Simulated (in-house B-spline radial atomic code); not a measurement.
**Mc⁹⁴⁺: excited configurations in jj coupling**

How much energy does it take to promote electrons of Mc⁹⁴⁺ to other shells? Each configuration is solved by itself and compared with the reference.

Method: Dirac-Hartree-Fock, average of configuration, Fermi nucleus, basis-set limit. Code: in-house B-spline radial atomic code version 1.

### 1 The system

| Item | Value |
| --- | --- |
| element | moscovium (Z = 115) |
| charge | +94 |
| electrons | 21 |
| configuration | 1s2 2s2 2p6 3s2 3p6 3d-3 |
| Hamiltonian | Dirac-Coulomb |
| nucleus | Fermi, rms radius 6.104 fm |

In configurations, a minus sign after the shell means j = l − 1/2 and a plus sign j = l + 1/2; the count of electrons follows.

The configuration is taken from the isoelectronic series, and need not be the lowest at this charge.

Settings, as recorded:

```ini
Z = 115
electrons = 21.0
configuration = 1s2 2s2 2p6 3s2 3p6 3d-3
hamiltonian = dirac
method = hf
spin_polarised = False
nucleus = fermi
rms_radius = 6.103572572549927
mass_number = 290
atomic_mass = 290.196235
speed_of_light = 137.035999084
```

From the earlier run of the reference: total energy -38972.410743 hartree. Levels, eight at most:

```csv
orbital,occupation,energy (eV),<r> (bohr)
1s1/2,2,-216158.6,0.009315
2s1/2,2,-51753.6,0.03797
2p1/2,2,-50783.5,0.02918
2p3/2,4,-37961.1,0.04282
3s1/2,2,-19701.2,0.09815
3p1/2,2,-19298.5,0.09009
3p3/2,4,-15845.5,0.1118
3d3/2,3,-15335.0,0.09437
```

### 2 Run with 1s2 2s2 2p6 3s2 3p6 3d-2 4d+1

The settings differ from step 1 so:

```diff
@@ -2,3 +2,3 @@
 electrons = 21.0
-configuration = 1s2 2s2 2p6 3s2 3p6 3d-3
+configuration = 1s2 2s2 2p6 3s2 3p6 3d-2 4d+1
 hamiltonian = dirac
```

From the run's result record (rounded, not every field):

```text
{
  "status": "converged",
  "scf [iteration, energy, orbital gradient]": [
    [1, -38635.5263746, 21.6],
    [2, -38707.6721244, 0.587],
    [3, -38707.7831281, 0.282],
    [4, -38707.8083957, 0.135],
    [5, -38707.8158303, 0.00596],
    [6, -38707.8158459, 1.61e-05],
    [7, -38707.8158459, 3.36e-07]
  ],
  "energy [hartree]": {"total": -38707.8158459, "kinetic": 61732.2349918, "nuclear": -103435.05255, "coulomb": 3348.4411486, "exact_exchange": -353.43943616},
  "breit [hartree]": {"gaunt": 82.39636, "retardation": -7.282437, "frequency_dependence": -2.665376},
  "qed [hartree]": {"uehling": -37.49396, "wichmann_kroll": 2.399558},
  "recoil [hartree]": 0.03984569,
  "orbitals [hartree, bohr; first row names the columns]": [
    ["name", "occ", "eps", "<r>"],
    ["1s1/2", 2.0, -7949.4693, 0.0093146],
    ["2s1/2", 2.0, -1907.3701, 0.037955],
    ["2p1/2", 2.0, -1871.6475, 0.029169],
    ["2p3/2", 4.0, -1400.509, 0.042799],
    ["3s1/2", 2.0, -727.3427, 0.097956],
    ["3p1/2", 2.0, -712.29038, 0.089891],
    ["3p3/2", 4.0, -585.33137, 0.11148],
    ["3d3/2", 2.0, -567.16937, 0.094045],
    ["4d5/2", 1.0, -298.87407, 0.20589]
  ],
  "sum_r [bohr^k]": {"-1": 900.5993, "1": 1.53968, "2": 0.1836928},
  "energy_minus_base [hartree]": 264.594897
}
```

Run time: 0.34 s. Hardware: 1 thread, shared host.

energy_minus_base is the energy less that of the reference run.

### 3 Configuration 1s2 2s2 2p6 3s2 3p6 3d-1 3d+1 7g-1

The settings differ from step 2 so:

```diff
@@ -2,3 +2,3 @@
 electrons = 21.0
-configuration = 1s2 2s2 2p6 3s2 3p6 3d-2 4d+1
+configuration = 1s2 2s2 2p6 3s2 3p6 3d-1 3d+1 7g-1
 hamiltonian = dirac
```

Results of the run:

```text
{
  "status": "converged",
  "scf [iteration, energy, orbital gradient]": [
    [1, -38408.3741714, 21.7],
    [2, -38480.1385699, 0.575],
    [3, -38480.2439876, 0.276],
    [4, -38480.2680324, 0.133],
    [5, -38480.275126, 0.00568],
    [6, -38480.2751403, 1.76e-05],
    [7, -38480.2751403, 3.4e-07]
  ],
  "energy [hartree]": {"total": -38480.2751403, "kinetic": 61453.8465956, "nuclear": -102843.998141, "coulomb": 3258.88326756, "exact_exchange": -349.006862295},
  "breit [hartree]": {"gaunt": 81.75582, "retardation": -7.21609, "frequency_dependence": -2.675614},
  "qed [hartree]": {"uehling": -37.50143, "wichmann_kroll": 2.400015},
  "recoil [hartree]": 0.03992723,
  "orbitals [hartree, bohr; first row names the columns]": [
    ["name", "occ", "eps", "<r>"],
    ["1s1/2", 2.0, -7954.6637, 0.0093146],
    ["2s1/2", 2.0, -1912.2247, 0.037945],
    ["2p1/2", 2.0, -1876.4, 0.029154],
    ["2p3/2", 4.0, -1405.4588, 0.042788],
    ["3s1/2", 2.0, -731.02713, 0.097863],
    ["3p1/2", 2.0, -715.43726, 0.08981],
    ["3p3/2", 4.0, -589.05266, 0.1113],
    ["3d3/2", 1.0, -570.84976, 0.093897],
    ["3d5/2", 1.0, -548.78998, 0.099678],
    ["7g7/2", 1.0, -93.207725, 0.65722]
  ],
  "sum_r [bohr^k]": {"-1": 895.46, "1": 1.995316, "2": 0.6251679},
  "energy_minus_base [hartree]": 492.135602
}
```

Wall time 0.47 s (1 thread, shared host).

### 4 Run with 1s2 2s2 2p6 3s2 3p-2 3p+3 3d-2 3d+1 7s1

The settings differ from step 3 so:

```diff
@@ -2,3 +2,3 @@
 electrons = 21.0
-configuration = 1s2 2s2 2p6 3s2 3p6 3d-1 3d+1 7g-1
+configuration = 1s2 2s2 2p6 3s2 3p-2 3p+3 3d-2 3d+1 7s1
 hamiltonian = dirac
```

Results of the run:

```text
{
  "status": "converged",
  "scf [iteration, energy, orbital gradient]": [
    [1, -38400.9178889, 25.3],
    [2, -38475.5035993, 0.812],
    [3, -38475.6414996, 0.384],
    [4, -38475.672622, 0.182],
    [5, -38475.6816684, 0.01],
    [6, -38475.6816911, 1.46e-05],
    [7, -38475.6816911, 2.21e-07]
  ],
  "energy [hartree]": {"total": -38475.6816911, "kinetic": 61475.599175, "nuclear": -102878.644857, "coulomb": 3271.07153586, "exact_exchange": -343.707544937},
  "breit [hartree]": {"gaunt": 81.5513, "retardation": -7.143225, "frequency_dependence": -2.507997},
  "qed [hartree]": {"uehling": -37.54152, "wichmann_kroll": 2.401815},
  "recoil [hartree]": 0.03966171,
  "orbitals [hartree, bohr; first row names the columns]": [
    ["name", "occ", "eps", "<r>"],
    ["1s1/2", 2.0, -7954.3031, 0.0093139],
    ["2s1/2", 2.0, -1910.945, 0.037946],
    ["2p1/2", 2.0, -1875.6281, 0.029154],
    ["2p3/2", 4.0, -1403.8893, 0.042824],
    ["3s1/2", 2.0, -729.86704, 0.097912],
    ["3p1/2", 2.0, -715.19199, 0.089852],
    ["3p3/2", 3.0, -588.51901, 0.11136],
    ["3d3/2", 2.0, -569.99176, 0.094009],
    ["3d5/2", 1.0, -547.65226, 0.099793],
    ["7s1/2", 1.0, -107.69709, 0.66007]
  ],
  "sum_r [bohr^k]": {"-1": 895.7628, "1": 1.981606, "2": 0.6191506},
  "energy_minus_base [hartree]": 496.729051
}
```

Wall time 0.41 s (1 thread, shared host).

### 5 Run with 1s2 2s2 2p6 3s2 3p6 3d+2 5s1

The settings differ from step 4 so:

```diff
@@ -2,3 +2,3 @@
 electrons = 21.0
-configuration = 1s2 2s2 2p6 3s2 3p-2 3p+3 3d-2 3d+1 7s1
+configuration = 1s2 2s2 2p6 3s2 3p6 3d+2 5s1
 hamiltonian = dirac
```

Results of the run:

```text
{
  "status": "converged",
  "scf [iteration, energy, orbital gradient]": [
    [1, -38519.3383639, 21.6],
    [2, -38589.8659618, 0.566],
    [3, -38589.9698384, 0.271],
    [4, -38589.9935319, 0.13],
    [5, -38590.0005215, 0.00587],
    [6, -38590.0005356, 1.8e-05],
    [7, -38590.0005356, 3.51e-07]
  ],
  "energy [hartree]": {"total": -38590.0005356, "kinetic": 61611.8777575, "nuclear": -103142.527397, "coulomb": 3292.40781575, "exact_exchange": -351.758711589},
  "breit [hartree]": {"gaunt": 81.73262, "retardation": -7.253604, "frequency_dependence": -2.686237},
  "qed [hartree]": {"uehling": -37.63108, "wichmann_kroll": 2.407388},
  "recoil [hartree]": 0.04015243,
  "orbitals [hartree, bohr; first row names the columns]": [
    ["name", "occ", "eps", "<r>"],
    ["1s1/2", 2.0, -7952.931, 0.0093148],
    ["2s1/2", 2.0, -1910.7782, 0.037943],
    ["2p1/2", 2.0, -1874.5907, 0.029146],
    ["2p3/2", 4.0, -1404.2081, 0.042795],
    ["3s1/2", 2.0, -729.54566, 0.097856],
    ["3p1/2", 2.0, -713.20567, 0.089831],
    ["3p3/2", 4.0, -587.77792, 0.11129],
    ["3d5/2", 2.0, -547.32293, 0.09968],
    ["5s1/2", 1.0, -224.65899, 0.31586]
  ],
  "sum_r [bohr^k]": {"-1": 898.0604, "1": 1.659749, "2": 0.2493689},
  "energy_minus_base [hartree]": 382.410207
}
```

Wall time 0.3 s (1 thread, shared host).

### 6 Configuration 1s2 2s2 2p6 3s2 3p-2 3p+3 3d-1 3d+3

The settings differ from step 5 so:

```diff
@@ -2,3 +2,3 @@
 electrons = 21.0
-configuration = 1s2 2s2 2p6 3s2 3p6 3d+2 5s1
+configuration = 1s2 2s2 2p6 3s2 3p-2 3p+3 3d-1 3d+3
 hamiltonian = dirac
```

Results of the run:

```text
{
  "status": "converged",
  "scf [iteration, energy, orbital gradient]": [
    [1, -38813.0573605, 25.1],
    [2, -38886.9812512, 0.833],
    [3, -38887.1390915, 0.393],
    [4, -38887.1744213, 0.185],
    [5, -38887.1845774, 0.0109],
    [6, -38887.1846072, 1.41e-05],
    [7, -38887.1846072, 1.09e-07]
  ],
  "energy [hartree]": {"total": -38887.1846072, "kinetic": 61807.7427838, "nuclear": -103765.614677, "coulomb": 3421.19417408, "exact_exchange": -350.506887897},
  "breit [hartree]": {"gaunt": 81.75438, "retardation": -7.262958, "frequency_dependence": -2.539307},
  "qed [hartree]": {"uehling": -37.48655, "wichmann_kroll": 2.3986},
  "recoil [hartree]": 0.03967946,
  "orbitals [hartree, bohr; first row names the columns]": [
    ["name", "occ", "eps", "<r>"],
    ["1s1/2", 2.0, -7946.2048, 0.0093138],
    ["2s1/2", 2.0, -1902.8263, 0.037955],
    ["2p1/2", 2.0, -1867.1228, 0.029149],
    ["2p3/2", 4.0, -1396.251, 0.042857],
    ["3s1/2", 2.0, -723.58731, 0.098127],
    ["3p1/2", 2.0, -707.80468, 0.09009],
    ["3p3/2", 3.0, -583.11342, 0.11167],
    ["3d3/2", 1.0, -563.17545, 0.094368],
    ["3d5/2", 3.0, -541.2953, 0.10017]
  ],
  "sum_r [bohr^k]": {"-1": 903.4737, "1": 1.430599, "2": 0.1453629},
  "energy_minus_base [hartree]": 85.2261354
}
```

Wall time 0.33 s (1 thread, shared host).

### 7 1s2 2s2 2p6 3s2 3p6 3d-2 3d+1

The settings differ from step 6 so:

```diff
@@ -2,3 +2,3 @@
 electrons = 21.0
-configuration = 1s2 2s2 2p6 3s2 3p-2 3p+3 3d-1 3d+3
+configuration = 1s2 2s2 2p6 3s2 3p6 3d-2 3d+1
 hamiltonian = dirac
```

Results of the run:

```text
{
  "status": "converged",
  "scf [iteration, energy, orbital gradient]": [
    [1, -38878.1318841, 21.6],
    [2, -38950.5150471, 0.599],
    [3, -38950.646538, 0.285],
    [4, -38950.6762194, 0.136],
    [5, -38950.6848538, 0.00668],
    [6, -38950.6848753, 1.82e-05],
    [7, -38950.6848753, 2.88e-07]
  ],
  "energy [hartree]": {"total": -38950.6848753, "kinetic": 61967.0983137, "nuclear": -103990.491423, "coulomb": 3430.41411391, "exact_exchange": -357.705880226},
  "breit [hartree]": {"gaunt": 82.72916, "retardation": -7.355447, "frequency_dependence": -2.67368},
  "qed [hartree]": {"uehling": -37.4836, "wichmann_kroll": 2.398901},
  "recoil [hartree]": 0.0399002,
  "orbitals [hartree, bohr; first row names the columns]": [
    ["name", "occ", "eps", "<r>"],
    ["1s1/2", 2.0, -7944.5549, 0.0093146],
    ["2s1/2", 2.0, -1902.6041, 0.037964],
    ["2p1/2", 2.0, -1866.751, 0.029173],
    ["2p3/2", 4.0, -1395.932, 0.042824],
    ["3s1/2", 2.0, -724.25888, 0.098129],
    ["3p1/2", 2.0, -708.8184, 0.090075],
    ["3p3/2", 4.0, -582.76162, 0.11173],
    ["3d3/2", 2.0, -563.70927, 0.094337],
    ["3d5/2", 1.0, -541.80901, 0.10016]
  ],
  "sum_r [bohr^k]": {"-1": 905.4289, "1": 1.436365, "2": 0.1471322},
  "energy_minus_base [hartree]": 21.7258672
}
```

It took 0.31 s on 1 thread, shared host.

### 8 Configuration 1s2 2s2 2p6 3s2 3p6 3d+3

The settings differ from step 7 so:

```diff
@@ -2,3 +2,3 @@
 electrons = 21.0
-configuration = 1s2 2s2 2p6 3s2 3p6 3d-2 3d+1
+configuration = 1s2 2s2 2p6 3s2 3p6 3d+3
 hamiltonian = dirac
```

Results of the run:

```text
{
  "status": "converged",
  "scf [iteration, energy, orbital gradient]": [
    [1, -38836.4493272, 21.6],
    [2, -38907.5503399, 0.584],
    [3, -38907.6685905, 0.279],
    [4, -38907.6954103, 0.133],
    [5, -38907.7032628, 0.00619],
    [6, -38907.7032806, 2.02e-05],
    [7, -38907.7032806, 2.9e-07]
  ],
  "energy [hartree]": {"total": -38907.7032806, "kinetic": 61833.1226571, "nuclear": -103794.110185, "coulomb": 3413.18305083, "exact_exchange": -359.898803746},
  "breit [hartree]": {"gaunt": 82.12987, "retardation": -7.349127, "frequency_dependence": -2.704658},
  "qed [hartree]": {"uehling": -37.48893, "wichmann_kroll": 2.399209},
  "recoil [hartree]": 0.03995762,
  "orbitals [hartree, bohr; first row names the columns]": [
    ["name", "occ", "eps", "<r>"],
    ["1s1/2", 2.0, -7946.297, 0.0093146],
    ["2s1/2", 2.0, -1903.9918, 0.037955],
    ["2p1/2", 2.0, -1867.7299, 0.02915],
    ["2p3/2", 4.0, -1397.7077, 0.042824],
    ["3s1/2", 2.0, -724.76245, 0.098081],
    ["3p1/2", 2.0, -708.03538, 0.090055],
    ["3p3/2", 4.0, -583.66258, 0.11162],
    ["3d5/2", 3.0, -542.43494, 0.10007]
  ],
  "sum_r [bohr^k]": {"-1": 903.7214, "1": 1.447087, "2": 0.1493259},
  "energy_minus_base [hartree]": 64.707462
}
```

It took 0.24 s on 1 thread, shared host.

### 9 The excitation energies

| net move | configuration | energy above the reference (eV) | largest <r> (bohr) |
| --- | --- | --- | --- |
| 3d3/2 → 3d5/2 | 1s2 2s2 2p6 3s2 3p6 3d-2 3d+1 | 591.19 | 0.112 |
| 3×3d3/2 → 3×3d5/2 | 1s2 2s2 2p6 3s2 3p6 3d+3 | 1760.78 | 0.112 |
| 2×3d3/2, 3p3/2 → 3×3d5/2 | 1s2 2s2 2p6 3s2 3p-2 3p+3 3d-1 3d+3 | 2319.12 | 0.112 |
| 3d3/2 → 4d5/2 | 1s2 2s2 2p6 3s2 3p6 3d-2 4d+1 | 7199.99 | 0.206 |
| 3×3d3/2 → 2×3d5/2, 5s | 1s2 2s2 2p6 3s2 3p6 3d+2 5s1 | 10405.9 | 0.316 |
| 2×3d3/2 → 3d5/2, 7g7/2 | 1s2 2s2 2p6 3s2 3p6 3d-1 3d+1 7g-1 | 13391.7 | 0.657 |
| 3d3/2, 3p3/2 → 3d5/2, 7s | 1s2 2s2 2p6 3s2 3p-2 3p+3 3d-2 3d+1 7s1 | 13516.7 | 0.660 |

At the bottom stands 3d3/2 → 3d5/2 (591.19 eV), at the top 3d3/2, 3p3/2 → 3d5/2, 7s (13516.7 eV). These are averages over configurations, without correlation, not spectroscopic levels.
